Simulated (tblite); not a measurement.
**A workflow on CH3NSe (SMILES [H]/N=C/[SeH])**

Aim: a single-point energy (GFN1-xTB), then a single-point energy (GFN1-xTB), then a single-point energy, then a single-point energy, then the energy of CH3NSe. The setting varied is the accuracy. The job is set up through a Python script.

The results are computed with tblite 0.8.0.

3 further runs of the same task are left out: 3 set aside as unsound or not needed.

## (1) The system as given

CH3NSe has 6 atoms, charge 0, and is taken as a singlet. SMILES: `[H]/N=C/[SeH]`. Geometry: a GFN2-xTB relaxation, a rough one for these elements and not checked as a minimum. This is one conformer, not always the lowest.

Bond lengths: N1–C2 1.249 Å, C2–Se3 1.894 Å, N1–H4 1.015 Å, C2–H5 1.094 Å, Se3–H6 1.454 Å. Angles: N1–C2–Se3 118.0°, N1–C2–H5 127.8°, Se3–C2–H5 114.2°, C2–N1–H4 117.1°, C2–Se3–H6 94.4°.

## (2) A single-point energy at GFN1-xTB (accuracy 3) (run 4)

Contents of run.py:

```python
import json
import numpy as np
from tblite.interface import Calculator

symbols = ["N", "C", "Se", "H", "H", "H"]
numbers = np.array([7, 6, 34, 1, 1, 1])
positions = np.array([  # bohr
    [-1.515201, -1.985119, -0.849035],
    [-0.179864, -0.103727, -0.350053],
    [1.122781, 0.197401, 2.970801],
    [-2.208391, -2.117419, -2.631689],
    [0.351791, 1.445848, -1.612541],
    [2.428884, 2.563036, 2.472518],
])

calc = Calculator("GFN1-xTB", numbers, positions, charge=0, uhf=0)
calc.set("accuracy", 3)
sp = calc.singlepoint()

print(f"Energy: {sp.get('energy') * 627.5095:.8f} kcal/mol")
eps = np.atleast_2d(sp.get("orbital-energies")) * 27.211386
occ = np.atleast_2d(sp.get("orbital-occupations"))
filled = occ.sum(axis=0) if eps.shape[0] == 1 else occ[0]
homo = np.nonzero(filled > 0.5)[0].max()
print("  MO   occupation   energy/eV")
for i in range(max(0, homo - 4), min(eps.shape[1], homo + 5)):
    print(f"{i + 1:4d} {filled[i]:10.4f} {eps[0, i]:12.4f}")
mu = sp.get("dipole") * 2.541746
print(f"Dipole moment: {np.linalg.norm(mu):.4f} D, components " + " ".join(f"{c:.4f}" for c in mu))
q = sp.get("charges")
print("Charges:", " ".join(f"{s}{i + 1}={c:+.4f}" for i, (s, c) in enumerate(zip(symbols, q))))
out = {k: np.asarray(sp.get(k)).tolist() for k in ("energy", "gradient", "charges", "dipole", "orbital-energies", "orbital-occupations")}
out.update(symbols=symbols, positions=(positions * 0.529177210903).tolist())
json.dump(out, open("results.json", "w"))
```

On the command line:

```
$ python run.py
```

Log:

```text
------------------------------------------------------------
  cycle        total energy    energy error   density error
------------------------------------------------------------
      1     -10.14694469231  -1.0239389E+01   5.3692785E-01
      2     -10.23071505206  -8.3770360E-02   2.6934786E-01
      3     -10.23352872908  -2.8136770E-03   1.3866444E-01
      4     -10.23467546143  -1.1467323E-03   1.6139742E-02
      5     -10.23483968659  -1.6422516E-04   2.3927246E-03
      6     -10.23484533975  -5.6531616E-06   7.9308665E-04
      7     -10.23484568908  -3.4932954E-07   3.3424797E-05
------------------------------------------------------------

 total:                                   0.006 sec
Energy: -6422.46290093 kcal/mol
  MO   occupation   energy/eV
   5     2.0000     -13.7210
   6     2.0000     -13.2479
   7     2.0000     -13.0715
   8     2.0000     -11.0257
   9     2.0000     -10.7314
  10     0.0000      -6.7932
  11     0.0000      -5.2950
  12     0.0000      -3.9624
  13     0.0000      -2.7297
Dipole moment: 2.5183 D, components 0.8561 2.0455 -1.1936
Charges: N1=-0.4429 C2=+0.1758 Se3=+0.0197 H4=+0.2015 H5=-0.0002 H6=+0.0460
```

Wall time 0.42 s (1 thread of Intel Xeon at 2.50GHz (Skylake/Cascade Lake), shared host).

## (3) The energy at GFN1-xTB (run 5)

Changes to run.py since step 2:

```diff
@@ -16,6 +16,6 @@
 calc = Calculator("GFN1-xTB", numbers, positions, charge=0, uhf=0)
-calc.set("accuracy", 3)
+calc.set("accuracy", 1)
 sp = calc.singlepoint()
 
-print(f"Energy: {sp.get('energy') * 627.5095:.8f} kcal/mol")
+print(f"total energy: {sp.get('energy') * 2625.4996:.8f} kJ/mol")
 eps = np.atleast_2d(sp.get("orbital-energies")) * 27.211386
```

On the command line:

```
$ python run.py
```

Log:

```text
------------------------------------------------------------
  cycle        total energy    energy error   density error
------------------------------------------------------------
      1     -10.14694469231  -1.0239389E+01   5.3692785E-01
      2     -10.23071505206  -8.3770360E-02   2.6934786E-01
      3     -10.23352872908  -2.8136770E-03   1.3866444E-01
      4     -10.23467546143  -1.1467323E-03   1.6139742E-02
      5     -10.23483968659  -1.6422516E-04   2.3927246E-03
      6     -10.23484533975  -5.6531616E-06   7.9308665E-04
      7     -10.23484568908  -3.4932954E-07   3.3424797E-05
      8     -10.23484568896   1.2243895E-10   2.6801592E-05
      9     -10.23484568945  -4.9600679E-10   7.1937096E-06
------------------------------------------------------------

 total:                                   0.006 sec
total energy: -26871.58326372 kJ/mol
  MO   occupation   energy/eV
   5     2.0000     -13.7209
   6     2.0000     -13.2479
   7     2.0000     -13.0714
   8     2.0000     -11.0257
   9     2.0000     -10.7314
  10     0.0000      -6.7931
  11     0.0000      -5.2950
  12     0.0000      -3.9623
  13     0.0000      -2.7299
Dipole moment: 2.5183 D, components 0.8561 2.0455 -1.1936
Charges: N1=-0.4428 C2=+0.1758 Se3=+0.0197 H4=+0.2015 H5=-0.0003 H6=+0.0460
```

Run time: 0.36 s. Hardware: 1 thread of Intel Xeon at 2.50GHz (Skylake/Cascade Lake), shared host.

## (4) The energy at GFN1-xTB (run 6)

Contents of script.py:

```python
import json
import numpy as np
from tblite.interface import Calculator

symbols = ["N", "C", "Se", "H", "H", "H"]
numbers = np.array([7, 6, 34, 1, 1, 1])
positions = np.array([  # bohr
    [-1.515201, -1.985119, -0.849035],
    [-0.179864, -0.103727, -0.350053],
    [1.122781, 0.197401, 2.970801],
    [-2.208391, -2.117419, -2.631689],
    [0.351791, 1.445848, -1.612541],
    [2.428884, 2.563036, 2.472518],
])

calculator = Calculator("GFN1-xTB", numbers, positions, charge=0, uhf=0)
calculator.set("accuracy", 0.3)
result = calculator.singlepoint()

print(f"Total energy: {result.get('energy') * 627.5095:.8f} kcal/mol")
eps = np.atleast_2d(result.get("orbital-energies")) * 27.211386
occ = np.atleast_2d(result.get("orbital-occupations"))
filled = occ.sum(axis=0) if eps.shape[0] == 1 else occ[0]
homo = np.nonzero(filled > 0.5)[0].max()
print(f"HOMO {eps[0, homo]:.4f} eV")
if homo + 1 < eps.shape[1]:
    print(f"LUMO {eps[0, homo + 1]:.4f} eV, gap {eps[0, homo + 1] - eps[0, homo]:.4f} eV")
mu = result.get("dipole") * 2.541746
print(f"dipole: {np.linalg.norm(mu):.4f} D, components " + " ".join(f"{c:.4f}" for c in mu))
q = result.get("charges")
print("Charges:", " ".join(f"{s}{i + 1}={c:+.4f}" for i, (s, c) in enumerate(zip(symbols, q))))
out = {k: np.asarray(result.get(k)).tolist() for k in ("energy", "gradient", "charges", "dipole", "orbital-energies", "orbital-occupations")}
out.update(symbols=symbols, positions=(positions * 0.529177210903).tolist())
json.dump(out, open("results.json", "w"))
```

On the command line:

```
$ python script.py
```

Log:

```text
------------------------------------------------------------
  cycle        total energy    energy error   density error
------------------------------------------------------------
      1     -10.14694469231  -1.0239389E+01   5.3692785E-01
      2     -10.23071505206  -8.3770360E-02   2.6934786E-01
      3     -10.23352872908  -2.8136770E-03   1.3866444E-01
      4     -10.23467546143  -1.1467323E-03   1.6139742E-02
      5     -10.23483968659  -1.6422516E-04   2.3927246E-03
      6     -10.23484533975  -5.6531616E-06   7.9308665E-04
      7     -10.23484568908  -3.4932954E-07   3.3424797E-05
      8     -10.23484568896   1.2243895E-10   2.6801592E-05
      9     -10.23484568945  -4.9600679E-10   7.1937096E-06
     10     -10.23484568947  -2.3336000E-11   7.2467358E-06
     11     -10.23484568952  -4.1923798E-11   8.8020635E-09
------------------------------------------------------------

 total:                                   0.006 sec
Total energy: -6422.46290121 kcal/mol
HOMO -10.7314 eV
LUMO -6.7931 eV, gap 3.9383 eV
dipole: 2.5183 D, components 0.8562 2.0455 -1.1936
Charges: N1=-0.4429 C2=+0.1758 Se3=+0.0197 H4=+0.2015 H5=-0.0003 H6=+0.0460
```

It took 0.41 s on 1 thread of Intel Xeon at 2.50GHz (Skylake/Cascade Lake), shared host.

Run 7 isn't shown in full; the table further down has it.

## (5) A single-point energy at GFN1-xTB (run 8)

Contents of xtb_job.py:

```python
"""GFN1-xTB single point"""
import json
import numpy as np
from tblite.interface import Calculator

symbols = ["N", "C", "Se", "H", "H", "H"]
numbers = np.array([7, 6, 34, 1, 1, 1])
positions = np.array([  # bohr
    [-1.515201, -1.985119, -0.849035],
    [-0.179864, -0.103727, -0.350053],
    [1.122781, 0.197401, 2.970801],
    [-2.208391, -2.117419, -2.631689],
    [0.351791, 1.445848, -1.612541],
    [2.428884, 2.563036, 2.472518],
])

calc = Calculator("GFN1-xTB", numbers, positions, charge=0, uhf=0)
calc.set("accuracy", 0.01)
res = calc.singlepoint()

print(f"E(total): {res.get('energy') * 27.211386:.8f} eV")
eps = np.atleast_2d(res.get("orbital-energies")) * 27.211386
occ = np.atleast_2d(res.get("orbital-occupations"))
filled = occ.sum(axis=0) if eps.shape[0] == 1 else occ[0]
homo = np.nonzero(filled > 0.5)[0].max()
print(f"HOMO {eps[0, homo]:.4f} eV")
if homo + 1 < eps.shape[1]:
    print(f"LUMO {eps[0, homo + 1]:.4f} eV, gap {eps[0, homo + 1] - eps[0, homo]:.4f} eV")
mu = res.get("dipole") * 2.541746
print(f"dipole: {np.linalg.norm(mu):.4f} D, components " + " ".join(f"{c:.4f}" for c in mu))
q = res.get("charges")
print("Charges:", " ".join(f"{s}{i + 1}={c:+.4f}" for i, (s, c) in enumerate(zip(symbols, q))))
out = {k: np.asarray(res.get(k)).tolist() for k in ("energy", "gradient", "charges", "dipole", "orbital-energies", "orbital-occupations")}
out.update(symbols=symbols, positions=(positions * 0.529177210903).tolist())
json.dump(out, open("results.json", "w"))
```

On the command line:

```
$ python xtb_job.py
```

Log:

```text
------------------------------------------------------------
  cycle        total energy    energy error   density error
------------------------------------------------------------
      1     -10.14694469231  -1.0239389E+01   5.3692785E-01
      2     -10.23071505206  -8.3770360E-02   2.6934786E-01
      3     -10.23352872908  -2.8136770E-03   1.3866444E-01
      4     -10.23467546143  -1.1467323E-03   1.6139742E-02
      5     -10.23483968659  -1.6422516E-04   2.3927246E-03
      6     -10.23484533975  -5.6531616E-06   7.9308665E-04
      7     -10.23484568908  -3.4932954E-07   3.3424797E-05
      8     -10.23484568896   1.2243895E-10   2.6801592E-05
      9     -10.23484568945  -4.9600679E-10   7.1937096E-06
     10     -10.23484568947  -2.3336000E-11   7.2467358E-06
     11     -10.23484568952  -4.1923798E-11   8.8020635E-09
------------------------------------------------------------

 total:                                   0.006 sec
E(total): -278.50433671 eV
HOMO -10.7314 eV
LUMO -6.7931 eV, gap 3.9383 eV
dipole: 2.5183 D, components 0.8562 2.0455 -1.1936
Charges: N1=-0.4429 C2=+0.1758 Se3=+0.0197 H4=+0.2015 H5=-0.0003 H6=+0.0460
```

Wall time 0.39 s (1 thread of Intel Xeon at 2.50GHz (Skylake/Cascade Lake), shared host).

## (6) The series

```tsv
run	level	accuracy	energy (Eh)	dipole moment (D)	HOMO energy (eV)	LUMO energy (eV)	wall time
4	GFN1-xTB (accuracy 3)	3	-10.234846	2.52	-10.73	-6.79	0.42 s
5	GFN1-xTB	1	-10.234846	2.52	-10.73	-6.79	0.36 s
6	GFN1-xTB	0.3	-10.234846	2.52	-10.73	-6.79	0.41 s
7	GFN1-xTB	0.1	-10.234846	2.52	-10.73	-6.79	0.38 s
8	GFN1-xTB	0.01	-10.234846	2.52	-10.73	-6.79	0.39 s
```

Convergence of the total energy of singlet CH3NSe with the accuracy, against the last point:

```tsv
accuracy	from the last (mEh)	wall time
3	+0.000	0.42 s
1	+0.000	0.36 s
0.3	+0.000	0.41 s
0.1	+0.000	0.38 s
0.01	+0.000	0.39 s
```

Convergence of the dipole moment of singlet CH3NSe with the accuracy, against the last point:

```tsv
accuracy	from the last (D)	wall time
3	-0.0000	0.42 s
1	-0.0001	0.36 s
0.3	+0.0000	0.41 s
0.1	+0.0000	0.38 s
0.01	+0.0000	0.39 s
```

## (7) Summary of results

```
                                 quantity         value
            run 8, GFN1-xTB: total energy  -10.23485 Eh
           run 8, GFN1-xTB: dipole moment        2.52 D
             run 8, GFN1-xTB: HOMO energy     -10.73 eV
             run 8, GFN1-xTB: LUMO energy      -6.79 eV
           run 8, GFN1-xTB: HOMO–LUMO gap       3.94 eV
run 8, GFN1-xTB: largest force on an atom    0.870 eV/Å
```

What this shows: The total energy agrees within 0.001 eV over the runs. All runs together took 2 s, the longest 0.42 s.
